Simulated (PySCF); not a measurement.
**C2H7In (SMILES C[CH2][InH2]) at 6 levels**

Aim: a comparison of 6 runs (B2PLYP/def2-SVP, BLYP/def2-SVP, M06-2X/def2-SVP, M06-L/def2-SVP, SVWN5/def2-SVP, TPSS/def2-SVP) of C2H7In. 

The calculation is run with PySCF 2.14.0.

1 further run of the same task is left out (set aside as unsound or not needed).

## Step 1: The structure to begin with

C2H7In has 10 atoms, charge 0, and is taken as a singlet. As SMILES, `C[CH2][InH2]`. Geometry: relaxed at PBE0-D4/def2-TZVP.

Bond lengths: C1–C2 1.522 Å, C2–In3 2.165 Å, C1–H4 1.096 Å, C1–H5 1.093 Å, C1–H6 1.093 Å, C2–H7 1.095 Å, C2–H8 1.095 Å, In3–H9 1.732 Å, In3–H10 1.734 Å. Some angles: C1–C2–In3 115.5°, C1–C2–H7 111.0°, C1–C2–H8 111.0°, In3–C2–H7 106.7°, In3–C2–H8 106.7°, C2–C1–H4 111.8°, C2–C1–H5 111.9°, C2–C1–H6 111.9°, C2–In3–H9 120.8°, C2–In3–H10 119.9°.

## Step 2: A single-point energy at B2PLYP/def2-SVP (core potential) (run 1)

run.py reads:

```python
from pyscf import gto, dft, mp

mol = gto.M(
    atom='''
C       -0.977700       0.382700      -0.894700
C       -0.314700      -0.630300       0.028300
In       1.454400       0.070200       1.061700
H       -1.865300      -0.032500      -1.384600
H       -0.300700       0.717200      -1.685200
H       -1.297100       1.277800      -0.354200
H       -0.022600      -1.530900      -0.522300
H       -1.013000      -0.976000       0.797900
H        2.318500      -0.968100       2.146100
H        2.018200       1.690000       0.807000
''',
    ecp={'In': 'def2-svp'},
    verbose=3,
    basis='def2-svp',
    max_memory=1860,
)

mf = dft.RKS(mol)
mf.xc = '0.53*HF + 0.47*B88, 0.73*LYP'
mf.grids.level = 5
mf.conv_tol = 1e-10
mf.kernel()
if not mf.converged:
    mf = mf.newton().run(mf.mo_coeff, mf.mo_occ)

pt = mp.MP2(mf, frozen=6).run()
etot = mf.e_tot + 0.27 * pt.e_corr
print('PT2 part  %.8f' % (0.27 * pt.e_corr))
print(f'total energy: {etot:.8f} hartree')
```

On the command line:

```console
$ OMP_NUM_THREADS=1 python run.py
```

The log of the run:

```text
converged SCF energy = -269.938701321986
E(RMP2) = -270.418400607645  E_corr = -0.47969928565936
E(SCS-RMP2) = -270.424570777556  E_corr = -0.48586945557051
PT2 part  -0.12951881
total energy: -270.06822013 hartree
```

It took 15 s on 1 thread of Intel Xeon 6975P-C (Granite Rapids), shared host; peak memory 0.45 GiB.

## Step 3: A single-point energy at BLYP/def2-SVP (core potential) (run 2)

start.xyz reads:

```xyz
10

C     -0.977700     0.382700    -0.894700
C     -0.314700    -0.630300     0.028300
In     1.454400     0.070200     1.061700
H     -1.865300    -0.032500    -1.384600
H     -0.300700     0.717200    -1.685200
H     -1.297100     1.277800    -0.354200
H     -0.022600    -1.530900    -0.522300
H     -1.013000    -0.976000     0.797900
H      2.318500    -0.968100     2.146100
H      2.018200     1.690000     0.807000
```

job.py reads:

```python
from pyscf import gto, dft

molecule = gto.M(
    atom='start.xyz',
    max_memory=1860,
    ecp={'In': 'def2-svp'},
    spin=0,
    verbose=3,
    basis='def2-svp',
    charge=0,
)

mf = dft.RKS(molecule, xc='blyp')
mf.grids.level = 5
mf.conv_tol = 1e-10
mf.kernel()
if not mf.converged:
    mf = mf.newton().run(mf.mo_coeff, mf.mo_occ)

energy = mf.e_tot
print('E(%s) = %.9f' % ('BLYP', energy))
```

On the command line:

```console
$ OMP_NUM_THREADS=1 python job.py
```

The log of the run:

```text
converged SCF energy = -270.338982422609
E(BLYP) = -270.338982423
```

It took 15 s on 1 thread of Intel Xeon 6975P-C (Granite Rapids), shared host; peak memory 0.44 GiB.

Runs 3 to 5 aren't shown in full; the table further down has their settings and results.

## Step 4: The energy at TPSS/def2-SVP (core potential) (run 6)

job.py reads:

```python
# C[CH2][InH2]
from pyscf import gto, dft

mol = gto.M(
    atom=[
    ('C', (-0.977700, 0.382700, -0.894700)),
    ('C', (-0.314700, -0.630300, 0.028300)),
    ('In', (1.454400, 0.070200, 1.061700)),
    ('H', (-1.865300, -0.032500, -1.384600)),
    ('H', (-0.300700, 0.717200, -1.685200)),
    ('H', (-1.297100, 1.277800, -0.354200)),
    ('H', (-0.022600, -1.530900, -0.522300)),
    ('H', (-1.013000, -0.976000, 0.797900)),
    ('H', (2.318500, -0.968100, 2.146100)),
    ('H', (2.018200, 1.690000, 0.807000)),
],
    basis='def2-svp',
    verbose=3,
    ecp={'In': 'def2-svp'},
    charge=0,
    max_memory=1860,
)

mf = dft.RKS(mol)
mf.xc = 'tpss'
mf.conv_tol = 1e-10
mf.grids.level = 5
mf.kernel()
if not mf.converged:
    mf = mf.newton().run(mf.mo_coeff, mf.mo_occ)

etot = mf.e_tot
print('E = %.10f Eh' % etot)
```

On the command line:

```console
$ OMP_NUM_THREADS=1 python job.py
```

The log of the run:

```text
converged SCF energy = -270.395746549318
E = -270.3957465493 Eh
```

It took 26 s on 1 thread of Intel Xeon 6975P-C (Granite Rapids), shared host; peak memory 0.49 GiB.

## Step 5: All runs side by side

```csv
run,level,frozen core orbitals,energy (Eh),dipole moment (D),HOMO energy (eV),LUMO energy (eV),wall time
1,B2PLYP/def2-SVP (core potential),6,-270.068220,0.73,-8.03,-0.61,15 s
2,BLYP/def2-SVP (core potential),–,-270.338982,0.89,-5.78,-2.20,15 s
3,M06-2X/def2-SVP (core potential),–,-270.326079,0.70,-8.11,-1.05,24 s
4,M06-L/def2-SVP (core potential),–,-270.581612,0.73,-6.03,-1.80,25 s
5,SVWN5/def2-SVP (core potential),–,-269.350410,0.88,-6.04,-2.48,8.1 s
6,TPSS/def2-SVP (core potential),–,-270.395747,0.88,-6.03,-2.06,26 s
```

## Step 6: Outcome

| quantity | value |
| --- | --- |
| run 6: total energy | -270.39575 Eh |
| run 6: dipole moment | 0.88 D |
| run 6: HOMO energy | -6.03 eV |
| run 6: LUMO energy | -2.06 eV |
| run 6: HOMO–LUMO gap | 3.97 eV |

In words: The dipole moment (its size) runs from 0.70 D (M06-2X/def2-SVP) to 0.89 D (BLYP/def2-SVP). The HOMO–LUMO gap runs from 3.56 eV (SVWN5/def2-SVP) to 7.42 eV (B2PLYP/def2-SVP). A double hybrid's value is that of its SCF part. Totals of different functionals can't be ranked against each other. All runs together took 1.9 min, the longest 26 s.
